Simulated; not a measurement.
# CaCuH2: what a guessed cell relaxes into, part 2 of 3

Aim: relax a trial structure of CaCuH2 and see where it ends.

DFT PBE, scalar-relativistic, plane waves, PAW. The steps go on from the part before.

### 3 Rough relaxation on the coarse mesh

Input file input.yaml:

```yaml
crystal:
  lattice:
    - [2.36367537, 1.36466861, 2.45401419]
    - [-2.36367537, 1.36466861, 2.45401419]
    - [0.0, -2.72933723, 2.45401419]
  atoms:
    - { symbol: Ca, position: [0.5, 0.5, 0.5] }
    - { symbol: Cu, position: [0.0, 0.0, 0.0] }
    - { symbol: H, position: [0.75142644, 0.75142644, 0.75142644] }
    - { symbol: H, position: [0.24857356, 0.24857356, 0.24857356] }
basis:
  ecutwfc: 420
kpoints:
  mp_grid: { grid: [6, 6, 6] }
hamiltonian:
  xc: pbe
scf:
  occupations: { method: gaussian, width: 0.1 }
  lower_state_search: "off"
output:
  forces: true
  stress: true
  eigenvalues: true
relax:
  adjacent_minimum: "off"
  f_tol: 0.04
  max_steps: 70
  cell: { stress_tol: 0.4 }
```

Launch:

```sh
dft run input.yaml --threads 1 --pin off --max-ram 2048MiB --backend cpu --events-out ev --progress --plain --runs-dir out
```

The program printed:

```text
Warning: RAYON_NUM_THREADS=1 ignored (pool sized by the plan → 1); use --threads N
Engine: dft, x86_64-unknown-linux-gnu
Pseudopotentials: kind: paw
Pseudopotential: Ca, paw, valence charge 10, recommended cutoff 420 eV (normal), Ca.paw
Pseudopotential: Cu, paw, valence charge 19, recommended cutoff 420 eV (normal), Cu.paw
Pseudopotential: H, paw, valence charge 1, recommended cutoff 420 eV (normal), H.paw
Functional definition: PBE
  parameter kappa = 0.804
  parameter beta = 0.06672455060314922
  exchange = pbe_x(kappa = kappa, mu = beta*pi^2/3)
  correlation = pbe_c(beta = beta)
Crystal: 4 atoms, lattice volume = 47.495 Å³
Basis set: ecut = 420 eV, 915 PW (Γ), exchange–correlation on 50×50×50 points (8 copies of the dense FFT grid, shifted against one another)
Bands: 20, of which v1, the nominal top of the filled ones, is band 16 counted from 1 (15 counted from 0)
Symmetry: 12 space group operations
Space group: R-3m (ITA 166), of the structure as read, at distance tolerance 3.6e-5 Å
k-points: 32 of 216
Non-local potential: Ca, projectors of the file, l = 0: 3, l = 1: 2, l = 2: 2
Non-local potential: Cu, projectors of the file, l = 0: 3, l = 1: 2, l = 2: 3, l = 3: 1
Non-local potential: H, projectors of the file, l = 0: 2, l = 1: 1
PAW form: soft (Blöchl's): semilocal exchange-correlation on the pseudo side does not see the compensation charge
PAW one-centre angular grid: Ca, 110 points (default); XC on 64 Gauss nodes
PAW one-centre angular grid: Cu, 590 points (default); XC on 64 Gauss nodes
PAW one-centre angular grid: H, 110 points (default); XC on 64 Gauss nodes
Initial density: superposition of atomic densities (neutral atoms: chi_scale 0, normalization atom), corrected by the library's trained network
Initial wavefunctions: pseudopotential atomic-orbital guess
Functional: x = pbe(κ = 0.804, μ = 0.2195149727645171), c = pbe(β = 0.06672455060314922)
SCF iter   1: F=—  HF=-8472.730139 eV  |F-HF|=—  |Δ(HF+E_count)|=         —  Δρ=9.96e-3  dr2=3.31e-2  ethr=1.77e-3  ⟨swp⟩=6.4  Hψ=3359  notcnv=0
preconditioner: auto → none  [insulator: Δε(μ)=0.243 eV  Ē_g=11.560 eV  σ=0.100 eV  W_gap=0.65  n_scr=12 (ndim 8)  ℏωp=24.7 eV  f_vac=0.000  D(μ)=1.15/eV (n_scr^D=6)  ε∞_Penn≈5.6]
SCF iter   2: F=—  HF=-8472.723822 eV  |F-HF|=—  |Δ(HF+E_count)|=   6.32e-3  Δρ=4.55e-3  dr2=5.01e-3  ethr=1.07e-4  ⟨swp⟩=1.2  Hψ=902  notcnv=0
SCF iter   3: F=—  HF=-8472.722687 eV  |F-HF|=—  |Δ(HF+E_count)|=   1.13e-3  Δρ=1.67e-3  dr2=6.68e-4  ethr=1.62e-5  ⟨swp⟩=2.0  Hψ=857  notcnv=0  defer=1
SCF iter   4: F=—  HF=-8472.722550 eV  |F-HF|=—  |Δ(HF+E_count)|=   1.37e-4  Δρ=2.83e-4  dr2=2.00e-5  ethr=2.15e-6  ⟨swp⟩=2.0  Hψ=911  notcnv=0  defer=1
SCF iter   5: F=—  HF=-8472.722562 eV  |F-HF|=—  |Δ(HF+E_count)|=   1.22e-5  Δρ=6.12e-5  dr2=9.53e-7  ethr=6.44e-8  ⟨swp⟩=2.0  Hψ=1095  notcnv=0  defer=1
SCF iter   6: F=-8472.722562 eV  HF=-8472.722562 eV  |F-HF|=5.19e-8  |Δ(HF+E_count)|=   1.58e-7  Δρ=1.62e-5  dr2=5.02e-8  ethr=3.23e-10  ⟨swp⟩=6.3  Hψ=3081  notcnv=0
SCF 1 converged in 6 iterations: F = -8472.722562 eV  dr2 = 5.02e-8
relax step   1: F+E_penalty+E_count = -8472.72256233 eV  Δ(F+E_penalty+E_count) = +0.000e0 eV  max|allowed force component| = 2.643e0 eV/Å  Δτ_max = 0.0000 Å  P = +7.485 GPa  Ω = 47.495 Å³  (6 SCF iters, dr2 threshold 1.00e-7 eV, accepted)
Crystal: 4 atoms, lattice volume = 49.317 Å³
Basis set: ecut = 420 eV, 957 PW (Γ), exchange–correlation on 50×50×50 points (8 copies of the dense FFT grid, shifted against one another)
Initial density: handed on by an earlier stage of this run
Initial wavefunctions: those handed on with the density
iter 1 solved again at ethr=6.75e-4 eV; its pass at ethr=3.10e-3 eV (dr2=2.09e-1 eV) is discarded
SCF iter   1: F=—  HF=-8473.604758 eV  |F-HF|=—  |Δ(HF+E_count)|=         —  Δρ=1.86e-2  dr2=2.10e-1  ethr=6.75e-4  ⟨swp⟩=1.0  Hψ=3591  notcnv=0
preconditioner: auto → Kerker (q_TF=auto, 2.525 Å⁻¹)  [metal: Δε(μ)=0.126 eV  Ē_g=11.768 eV  σ=0.100 eV  W_gap=0.49  n_scr=14 (ndim 8)  ℏωp=24.2 eV  f_vac=0.000  D(μ)=1.14/eV (n_scr^D=6)]
SCF iter   2: F=—  HF=-8473.574493 eV  |F-HF|=—  |Δ(HF+E_count)|=   3.03e-2  Δρ=1.49e-2  dr2=7.53e-2  ethr=6.75e-4  ⟨swp⟩=2.1  Hψ=996  notcnv=0
preconditioner: auto → none  [insulator: Δε(μ)=0.159 eV  Ē_g=11.610 eV  σ=0.100 eV  W_gap=0.64  n_scr=14 (ndim 8)  ℏωp=24.2 eV  f_vac=0.000  D(μ)=1.20/eV (n_scr^D=6)  ε∞_Penn≈5.4]
SCF iter   3: F=—  HF=-8473.549434 eV  |F-HF|=—  |Δ(HF+E_count)|=   2.51e-2  Δρ=4.63e-3  dr2=9.54e-3  ethr=2.43e-4  ⟨swp⟩=2.1  Hψ=1250  notcnv=0  defer=12
SCF iter   4: F=—  HF=-8473.548100 eV  |F-HF|=—  |Δ(HF+E_count)|=   1.33e-3  Δρ=1.28e-3  dr2=4.56e-4  ethr=3.08e-5  ⟨swp⟩=2.0  Hψ=864  notcnv=0  defer=12
SCF iter   5: F=—  HF=-8473.548396 eV  |F-HF|=—  |Δ(HF+E_count)|=   2.96e-4  Δρ=3.94e-4  dr2=5.76e-5  ethr=1.47e-6  ⟨swp⟩=2.5  Hψ=1110  notcnv=0  defer=12
SCF iter   6: F=—  HF=-8473.548390 eV  |F-HF|=—  |Δ(HF+E_count)|=   6.07e-6  Δρ=3.94e-5  dr2=9.70e-7  ethr=1.86e-7  ⟨swp⟩=2.0  Hψ=993  notcnv=0  defer=12
SCF iter   7: F=-8473.548390 eV  HF=-8473.548390 eV  |F-HF|=3.41e-9  |Δ(HF+E_count)|=   1.09e-8  Δρ=4.21e-6  dr2=8.45e-9  ethr=1.29e-9  ⟨swp⟩=6.3  Hψ=2791  notcnv=0
SCF 2 converged in 7 iterations: F = -8473.548390 eV  dr2 = 8.45e-9
relax step   2: F+E_penalty+E_count = -8473.54839015 eV  Δ(F+E_penalty+E_count) = -8.258e-1 eV  max|allowed force component| = 9.249e-1 eV/Å  Δτ_max = 0.1699 Å  P = +2.055 GPa  Ω = 49.317 Å³  energy of the carried Pulay correction = -1.255e-3 eV  (7 SCF iters, dr2 threshold 4.00e-7 eV, accepted)
Crystal: 4 atoms, lattice volume = 48.103 Å³
Basis set: ecut = 420 eV, 939 PW (Γ), exchange–correlation on 50×50×50 points (8 copies of the dense FFT grid, shifted against one another)
iter 1 solved again at ethr=1.73e-4 eV; its pass at ethr=3.10e-3 eV (dr2=5.36e-2 eV) is discarded
SCF iter   1: F=—  HF=-8473.759814 eV  |F-HF|=—  |Δ(HF+E_count)|=         —  Δρ=1.30e-2  dr2=5.35e-2  ethr=1.73e-4  ⟨swp⟩=1.0  Hψ=4081  notcnv=0
preconditioner: auto → Kerker (q_TF=auto, 2.536 Å⁻¹)  [metal: Δε(μ)=0.011 eV  Ē_g=11.712 eV  σ=0.100 eV  W_gap=0.06  n_scr=14 (ndim 8)  ℏωp=24.5 eV  f_vac=0.000  D(μ)=1.96/eV (n_scr^D=14)]
SCF iter   2: F=—  HF=-8473.755382 eV  |F-HF|=—  |Δ(HF+E_count)|=   4.43e-3  Δρ=8.99e-3  dr2=2.88e-2  ethr=1.73e-4  ⟨swp⟩=2.0  Hψ=983  notcnv=0
SCF iter   3: F=—  HF=-8473.750220 eV  |F-HF|=—  |Δ(HF+E_count)|=   5.16e-3  Δρ=5.60e-3  dr2=1.12e-2  ethr=9.30e-5  ⟨swp⟩=2.0  Hψ=1155  notcnv=0  defer=7
SCF iter   4: F=—  HF=-8473.747709 eV  |F-HF|=—  |Δ(HF+E_count)|=   2.51e-3  Δρ=1.67e-3  dr2=1.55e-3  ethr=3.62e-5  ⟨swp⟩=2.5  Hψ=1004  notcnv=0  defer=7
SCF iter   5: F=—  HF=-8473.747313 eV  |F-HF|=—  |Δ(HF+E_count)|=   3.96e-4  Δρ=5.68e-4  dr2=1.53e-4  ethr=5.01e-6  ⟨swp⟩=2.0  Hψ=792  notcnv=0  defer=7
SCF iter   6: F=—  HF=-8473.747295 eV  |F-HF|=—  |Δ(HF+E_count)|=   1.74e-5  Δρ=9.90e-5  dr2=5.56e-6  ethr=4.92e-7  ⟨swp⟩=2.2  Hψ=895  notcnv=0  defer=7
SCF iter   7: F=-8473.747295 eV  HF=-8473.747295 eV  |F-HF|=4.05e-8  |Δ(HF+E_count)|=   4.69e-7  Δρ=2.73e-5  dr2=2.82e-7  ethr=1.29e-9  ⟨swp⟩=5.8  Hψ=3386  notcnv=0
SCF 3 converged in 7 iterations: F = -8473.747295 eV  dr2 = 2.82e-7
relax step   3: F+E_penalty+E_count = -8473.74729477 eV  Δ(F+E_penalty+E_count) = -1.989e-1 eV  max|allowed force component| = 2.402e-1 eV/Å  Δτ_max = 0.0991 Å  P = +3.033 GPa  Ω = 48.103 Å³  energy of the carried Pulay correction = -4.244e-4 eV  (7 SCF iters, dr2 threshold 4.00e-7 eV, accepted)
[... from here on, the SCF cycles and remarks between the steps are left out ...]
relax step   4: F+E_penalty+E_count = -8473.84360960 eV  Δ(F+E_penalty+E_count) = -9.631e-2 eV  max|allowed force component| = 1.141e-1 eV/Å  Δτ_max = 0.0510 Å  P = +0.121 GPa  Ω = 50.312 Å³  energy of the carried Pulay correction = -1.920e-3 eV  (8 SCF iters, dr2 threshold 4.00e-7 eV, accepted)
relax step   5: F+E_penalty+E_count = -8473.88602262 eV  Δ(F+E_penalty+E_count) = -4.241e-2 eV  max|allowed force component| = 8.049e-2 eV/Å  Δτ_max = 0.0484 Å  P = -0.481 GPa  Ω = 50.094 Å³  energy of the carried Pulay correction = -1.776e-3 eV  (8 SCF iters, dr2 threshold 4.00e-7 eV, accepted)
relax step   6: F+E_penalty+E_count = -8473.88918104 eV  Δ(F+E_penalty+E_count) = -3.158e-3 eV  max|allowed force component| = 4.934e-2 eV/Å  Δτ_max = 0.0170 Å  P = +0.057 GPa  Ω = 49.672 Å³  energy of the carried Pulay correction = -1.494e-3 eV  (7 SCF iters, dr2 threshold 4.00e-7 eV, accepted)
relax step   7: F+E_penalty+E_count = -8473.89067311 eV  Δ(F+E_penalty+E_count) = -1.492e-3 eV  max|allowed force component| = 2.461e-2 eV/Å  Δτ_max = 0.0178 Å  P = +0.157 GPa  Ω = 49.822 Å³  energy of the carried Pulay correction = -1.595e-3 eV  (7 SCF iters, dr2 threshold 1.52e-7 eV, accepted)
relax step   8: F+E_penalty+E_count = -8473.91217664 eV  Δ(F+E_penalty+E_count) = -2.150e-2 eV  max|allowed force component| = 1.035e-2 eV/Å  Δτ_max = 0.0000 Å  P = +0.832 GPa  Ω = 49.822 Å³  stress off target by 2.08e0 GPa  SCF on the basis re-selected at this cell (its energy is not comparable with the rows above)  (7 SCF iters)
relax step   9: F+E_penalty+E_count = -8473.93788552 eV  Δ(F+E_penalty+E_count) = -2.571e-2 eV  max|allowed force component| = 2.432e-2 eV/Å  Δτ_max = 0.0929 Å  P = +1.055 GPa  Ω = 50.943 Å³  energy of the carried Pulay correction = -7.394e-4 eV  (8 SCF iters, dr2 threshold 4.00e-7 eV, accepted)
relax step  10: F+E_penalty+E_count = -8473.97552753 eV  Δ(F+E_penalty+E_count) = -3.764e-2 eV  max|allowed force component| = 7.630e-2 eV/Å  Δτ_max = 0.0881 Å  P = +1.734 GPa  Ω = 51.890 Å³  energy of the carried Pulay correction = -1.454e-3 eV  (8 SCF iters, dr2 threshold 4.00e-7 eV, accepted)
relax step  11: F+E_penalty+E_count = -8474.04302078 eV  Δ(F+E_penalty+E_count) = -6.749e-2 eV  max|allowed force component| = 1.235e-1 eV/Å  Δτ_max = 0.0480 Å  P = +1.363 GPa  Ω = 52.660 Å³  energy of the carried Pulay correction = -2.101e-3 eV  (7 SCF iters, dr2 threshold 4.00e-7 eV, accepted)
relax step  12: F+E_penalty+E_count = -8474.12360657 eV  Δ(F+E_penalty+E_count) = -8.059e-2 eV  max|allowed force component| = 4.209e-1 eV/Å  Δτ_max = 0.1038 Å  P = +3.399 GPa  Ω = 53.265 Å³  energy of the carried Pulay correction = -2.658e-3 eV  (8 SCF iters, dr2 threshold 4.00e-7 eV, accepted)
relax step  13: F+E_penalty+E_count = -8474.20128489 eV  Δ(F+E_penalty+E_count) = -7.768e-2 eV  max|allowed force component| = 4.034e-1 eV/Å  Δτ_max = 0.0215 Å  P = +0.155 GPa  Ω = 53.716 Å³  energy of the carried Pulay correction = -3.108e-3 eV  (6 SCF iters, dr2 threshold 4.00e-7 eV, accepted)
relax step  14: F+E_penalty+E_count = -8474.27518975 eV  Δ(F+E_penalty+E_count) = -7.390e-2 eV  max|allowed force component| = 1.359e-1 eV/Å  Δτ_max = 0.0791 Å  P = +0.905 GPa  Ω = 54.128 Å³  energy of the carried Pulay correction = -3.540e-3 eV  (8 SCF iters, dr2 threshold 4.00e-7 eV, accepted)
relax step  15: F+E_penalty+E_count = -8474.29200869 eV  Δ(F+E_penalty+E_count) = -1.682e-2 eV  max|allowed force component| = 6.369e-2 eV/Å  Δτ_max = 0.0205 Å  P = -0.543 GPa  Ω = 53.731 Å³  energy of the carried Pulay correction = -3.220e-3 eV  (6 SCF iters, dr2 threshold 4.00e-7 eV, accepted)
relax step  16: F+E_penalty+E_count = -8474.29391119 eV  Δ(F+E_penalty+E_count) = -1.903e-3 eV  max|allowed force component| = 1.778e-3 eV/Å  Δτ_max = 0.0042 Å  P = +0.318 GPa  Ω = 53.383 Å³  energy of the carried Pulay correction = -2.895e-3 eV  (6 SCF iters, dr2 threshold 4.00e-7 eV, accepted)
relax step  17: F+E_penalty+E_count = -8474.39602752 eV  Δ(F+E_penalty+E_count) = -1.021e-1 eV  max|allowed force component| = 4.079e-2 eV/Å  Δτ_max = 0.0000 Å  P = +2.722 GPa  Ω = 53.383 Å³  stress off target by 6.88e0 GPa  SCF on the basis re-selected at this cell (its energy is not comparable with the rows above)  (8 SCF iters)
relax step  18: F+E_penalty+E_count = -8474.46476781 eV  Δ(F+E_penalty+E_count) = -6.874e-2 eV  max|allowed force component| = 5.456e-2 eV/Å  Δτ_max = 0.0320 Å  P = +1.820 GPa  Ω = 54.522 Å³  energy of the carried Pulay correction = -6.252e-4 eV  (8 SCF iters, dr2 threshold 4.00e-7 eV, accepted)
relax step  19: F+E_penalty+E_count = -8474.51717820 eV  Δ(F+E_penalty+E_count) = -5.241e-2 eV  max|allowed force component| = 3.055e-2 eV/Å  Δτ_max = 0.0350 Å  P = +1.354 GPa  Ω = 55.454 Å³  energy of the carried Pulay correction = -1.121e-3 eV  (8 SCF iters, dr2 threshold 4.00e-7 eV, accepted)
relax step  20: F+E_penalty+E_count = -8474.55449639 eV  Δ(F+E_penalty+E_count) = -3.732e-2 eV  max|allowed force component| = 3.999e-2 eV/Å  Δτ_max = 0.0233 Å  P = +0.889 GPa  Ω = 55.790 Å³  energy of the carried Pulay correction = -1.276e-3 eV  (7 SCF iters, dr2 threshold 4.00e-7 eV, accepted)
relax step  21: F+E_penalty+E_count = -8474.57485394 eV  Δ(F+E_penalty+E_count) = -2.036e-2 eV  max|allowed force component| = 4.021e-2 eV/Å  Δτ_max = 0.0294 Å  P = +0.226 GPa  Ω = 56.818 Å³  energy of the carried Pulay correction = -1.812e-3 eV  (8 SCF iters, dr2 threshold 4.00e-7 eV, accepted)
relax step  22: F+E_penalty+E_count = -8474.58036695 eV  Δ(F+E_penalty+E_count) = -5.513e-3 eV  max|allowed force component| = 2.095e-3 eV/Å  Δτ_max = 0.0151 Å  P = +0.099 GPa  Ω = 56.657 Å³  energy of the carried Pulay correction = -1.699e-3 eV  (7 SCF iters, dr2 threshold 4.00e-7 eV, accepted)
relax step  23: F+E_penalty+E_count = -8474.59019025 eV  Δ(F+E_penalty+E_count) = -9.823e-3 eV  max|allowed force component| = 1.590e-3 eV/Å  Δτ_max = 0.0000 Å  P = +0.361 GPa  Ω = 56.657 Å³  stress off target by 8.12e-1 GPa  SCF on the basis re-selected at this cell (its energy is not comparable with the rows above)  (7 SCF iters)
relax step  24: F+E_penalty+E_count = -8474.59174271 eV  Δ(F+E_penalty+E_count) = -1.552e-3 eV  max|allowed force component| = 1.329e-2 eV/Å  Δτ_max = 0.0093 Å  P = -0.065 GPa  Ω = 57.188 Å³  energy of the carried Pulay correction = -2.793e-4 eV  (7 SCF iters, dr2 threshold 4.00e-7 eV, accepted)
iter 1 solved again at ethr=2.12e-6 eV; its pass at ethr=3.10e-3 eV (dr2=6.56e-4 eV) is discarded
SCF iter   1: F=—  HF=-8474.591570 eV  |F-HF|=—  |Δ(HF+E_count)|=         —  Δρ=2.62e-4  dr2=9.63e-7  ethr=2.12e-6  ⟨swp⟩=2.1  Hψ=4604  notcnv=0
eigensolver tolerance schedule: the retry pair's looser diagonalisation over-reported the residual by 680.27 of it (diagonalisation noise at 0.87 of the residual, at the tolerance the schedule requests for it); recorded, not acted on — ethr = c·dr2/N_el stays at c = 1.0e-1
preconditioner: auto → Kerker (q_TF=auto, 2.464 Å⁻¹)  [metal: Δε(μ)=0.042 eV  Ē_g=11.847 eV  σ=0.100 eV  W_gap=0.23  n_scr=14 (ndim 8)  ℏωp=22.5 eV  f_vac=0.000  D(μ)=1.99/eV (n_scr^D=14)]
SCF iter   2: F=—  HF=-8474.591890 eV  |F-HF|=—  |Δ(HF+E_count)|=   3.19e-4  Δρ=1.33e-4  dr2=2.53e-7  ethr=3.11e-9  ⟨swp⟩=2.1  Hψ=1130  notcnv=0
SCF iter   3: F=—  HF=-8474.591998 eV  |F-HF|=—  |Δ(HF+E_count)|=   1.08e-4  Δρ=4.04e-5  dr2=5.33e-7  ethr=8.15e-10  ⟨swp⟩=2.0  Hψ=1131  notcnv=0  recentre
SCF iter   4: F=—  HF=-8474.591998 eV  |F-HF|=—  |Δ(HF+E_count)|=   7.33e-7  Δρ=3.70e-6  dr2=8.40e-9  ethr=8.15e-10  ⟨swp⟩=2.0  Hψ=873  notcnv=0
SCF iter   5: F=—  HF=-8474.591999 eV  |F-HF|=—  |Δ(HF+E_count)|=   3.95e-8  Δρ=2.09e-6  dr2=3.12e-9  ethr=8.26e-12  ⟨swp⟩=4.2  Hψ=2000  notcnv=0
SCF iter   6: F=-8474.591999 eV  HF=-8474.591999 eV  |F-HF|=6.55e-11  |Δ(HF+E_count)|=  3.46e-11  Δρ=2.78e-7  dr2=4.24e-11  ethr=8.26e-12  ⟨swp⟩=4.0  Hψ=1971  notcnv=0
SCF 25 converged in 6 iterations: F = -8474.591999 eV  dr2 = 4.24e-11
relax step  25: F+E_penalty+E_count = -8474.59199853 eV  Δ(F+E_penalty+E_count) = -2.558e-4 eV  max|allowed force component| = 1.339e-2 eV/Å  Δτ_max = 0.0000 Å  P = -0.069 GPa  Ω = 57.188 Å³  stress off target by 7.36e-2 GPa  SCF on the basis re-selected at this cell (its energy is not comparable with the rows above)  (6 SCF iters)
basis re-selected at this cell: Δ(F+E_penalty+E_count) = -2.558e-4 eV, ΔP = -0.004 GPa vs the last step (what re-selecting the basis moved, of the pressure what is left beyond the Pulay correction that the steps carried, after the strain that the cell walked since its last selection, with what the two solves' SCF thresholds leave and, on support functions, any second-order correction that the steps lacked; it is no measure of the basis error at this ecutwfc). This SCF's stress stands 7.36e-2 GPa from its target on what of the cell is left free (relax.cell.stress_tol is 4.00e-1 GPa) and its largest allowed force component is 1.34e-2 eV/Å (relax.f_tol is 4.00e-2 eV/Å): within both
SCF converged after 6 iterations
Free energy (F): -8474.591999 eV
Harris-Foulkes:  -8474.591999 eV  (|F-HF|=6.55e-11)
Internal energy: -8474.582041 eV  (E = F + TS)
E sigma→0 (E₀):  -8474.587020 eV
Entropy (-TS):   -0.009957 eV (-2.489 meV/atom)
Fermi energy:    7.211492 eV
--- Per-component energies (eV) ---
  E_band       = -697.001007
  E_kinetic    = 605.251133
  E_local      = -6525.401822  (includes V_loc(G=0)·N_el)
  E_nonlocal   = 456.366615
  E_hartree    = 2797.349245
  E_xc         = -244.291690
  E_vxc        = -309.266219  (∫ρ·V_xc dr)
  E_paw        = -2522.704753  (= ΣΔE_a)
  E_vpaw       = -518.646352  (= ΣTr[D̂ρ^β])
  E_aug_tail   = -0.002399  (compensation charges beyond the density's cutoff)
  E_ewald      = -3041.148370
  E_smearing   = -0.009957  (= −TS)
  E_closure    = 0.000000  (closes the sum)
  Σ components = -8474.591999   (vs F -8474.591999, Δ=0.00e0)
--- Forces (eV/Å), atoms counted from 1 ---
  atom   1  Ca    -0.00000000    -0.00000000     0.00000000
  atom   2  Cu     0.00000000     0.00000000     0.00000000
  atom   3  H      0.00000000    -0.00000000     0.01339489
  atom   4  H     -0.00000000     0.00000000    -0.01339489
  max |Σ_I F_I| component: 3.47e-18 eV/Å
--- Stress (GPa, compression-positive) ---
       -0.066121      -0.000000       0.000000
       -0.000000      -0.066121       0.000000
        0.000000       0.000000      -0.073647
  P = ⅓ Tr σ = -0.0686 GPa (-0.686 kbar)
--- Band table (eV; the first three rows and the last of 32) ---
  k-point 0: bands = ["-105.8723", "-63.4600", "-63.1388", "-63.1388", "-34.0397", "-15.0779", "-15.0034", "-15.0034", "-1.0693", "3.2716", "3.8629", "3.8629", "4.1253", "4.1524", "4.1524", "7.5929", "9.9384", "9.9384", "11.1848", "11.1848"]
  k-point 1: bands = ["-105.8723", "-63.4600", "-63.1388", "-63.1388", "-34.0368", "-15.0744", "-15.0425", "-15.0111", "-0.7602", "3.3705", "3.6631", "3.8762", "3.9465", "4.1393", "4.1988", "7.8227", "9.5459", "10.2547", "10.6292", "11.0334"]
  k-point 2: bands = ["-105.8723", "-63.4600", "-63.1389", "-63.1388", "-34.0309", "-15.1204", "-15.0664", "-15.0264", "-0.0255", "2.8297", "3.8130", "3.9021", "3.9237", "4.2241", "4.2984", "7.2032", "9.3259", "9.8007", "10.7460", "11.1352"]
  k-point 31: bands = ["-105.8723", "-63.4600", "-63.1388", "-63.1388", "-34.0391", "-15.0981", "-15.0047", "-15.0047", "0.4942", "1.0257", "3.4593", "3.9690", "3.9690", "4.1890", "4.1890", "9.2348", "9.2348", "9.8786", "10.6718", "11.1631"]
--- Relaxed structure (21 steps of the walk, 21 accepted, 4 SCFs on fresh bases) ---
  F+E_penalty+E_count = -8474.59199853 eV   max|allowed force component| = 1.339e-2 eV/Å   (the final SCF, on the basis selected at the relaxed cell)
  cell:  # Å, volume = 57.1878 Å³
    - [1.951925287563388, 1.1269445872699788, 4.3329757052647775]
    - [-1.951925287563388, 1.1269445872699788, 4.3329757052647775]
    - [-2.7739731038323282e-33, -2.2538891833683006, 4.332975702968652]
  atoms:
    - { symbol: Ca, position: [0.5, 0.5, 0.5] }
    - { symbol: Cu, position: [-1.6494151227188492e-18, -1.6494151227188492e-18, -1.6494151157016555e-18] }
    - { symbol: H, position: [0.8809917552507203, 0.8809917552507203, 0.88099175525072] }
    - { symbol: H, position: [0.11900824474928014, 0.11900824474928014, 0.11900824474928014] }
```

It took 34 s on 1 thread of Intel Xeon 6975P-C (Granite Rapids), shared host; peak memory 0.44 GiB.

Step by step:

| step | E - E(step 1) (eV/cell) | largest force component (eV/Å) | pressure (GPa) | volume (Å³) |
| --- | --- | --- | --- | --- |
| 1 | 0.0000 | 2.6435 | 7.49 | 47.49 |
| 2 | -0.8258 | 0.9249 | 2.05 | 49.32 |
| 3 | -1.0247 | 0.2402 | 3.03 | 48.10 |
| 4 | -1.1210 | 0.1141 | 0.12 | 50.31 |
| 5 | -1.1635 | 0.0805 | -0.48 | 50.09 |
| 6 | -1.1666 | 0.0493 | 0.06 | 49.67 |
| 7 | -1.1681 | 0.0246 | 0.16 | 49.82 |
| 8 | -1.1896 | 0.0103 | 0.83 | 49.82 |
| 9 | -1.2153 | 0.0243 | 1.05 | 50.94 |
| 10 | -1.2530 | 0.0763 | 1.73 | 51.89 |
| 11 | -1.3205 | 0.1235 | 1.36 | 52.66 |
| 12 | -1.4010 | 0.4209 | 3.40 | 53.26 |
| 13 | -1.4787 | 0.4034 | 0.15 | 53.72 |
| 14 | -1.5526 | 0.1359 | 0.90 | 54.13 |
| 15 | -1.5694 | 0.0637 | -0.54 | 53.73 |
| 16 | -1.5713 | 0.0018 | 0.32 | 53.38 |
| 17 | -1.6735 | 0.0408 | 2.72 | 53.38 |
| 18 | -1.7422 | 0.0546 | 1.82 | 54.52 |
| 19 | -1.7946 | 0.0306 | 1.35 | 55.45 |
| 20 | -1.8319 | 0.0400 | 0.89 | 55.79 |
| 21 | -1.8523 | 0.0402 | 0.23 | 56.82 |
| 22 | -1.8578 | 0.0021 | 0.10 | 56.66 |
| 23 | -1.8676 | 0.0016 | 0.36 | 56.66 |
| 24 | -1.8692 | 0.0133 | -0.06 | 57.19 |
| 25 | -1.8694 | 0.0134 | -0.07 | 57.19 |

Step 1 is the start. Steps 8, 17, 23, 25 each repeat the geometry before them on a plane-wave basis chosen anew, so the energy can jump there without any move.

Lengths and angles in the start's conventional setting:

|  | before | after | change |
| --- | --- | --- | --- |
| a (Å) | 4.727 | 3.904 | -17.4 % |
| b (Å) | 4.727 | 3.904 | -17.4 % |
| c (Å) | 7.362 | 12.999 | +76.6 % |
| volume (Å³/atom) | 11.87 | 14.30 | +20.4 % |
| shortest distance (Å) | 1.830 | 1.547 | -15.5 % |
| space group (0.01 Å) | R-3m | R-3m | same |

Forces and stress were held to the start's 12 operations: a distortion of lower symmetry was not tested.

[end of part 2 of 3]
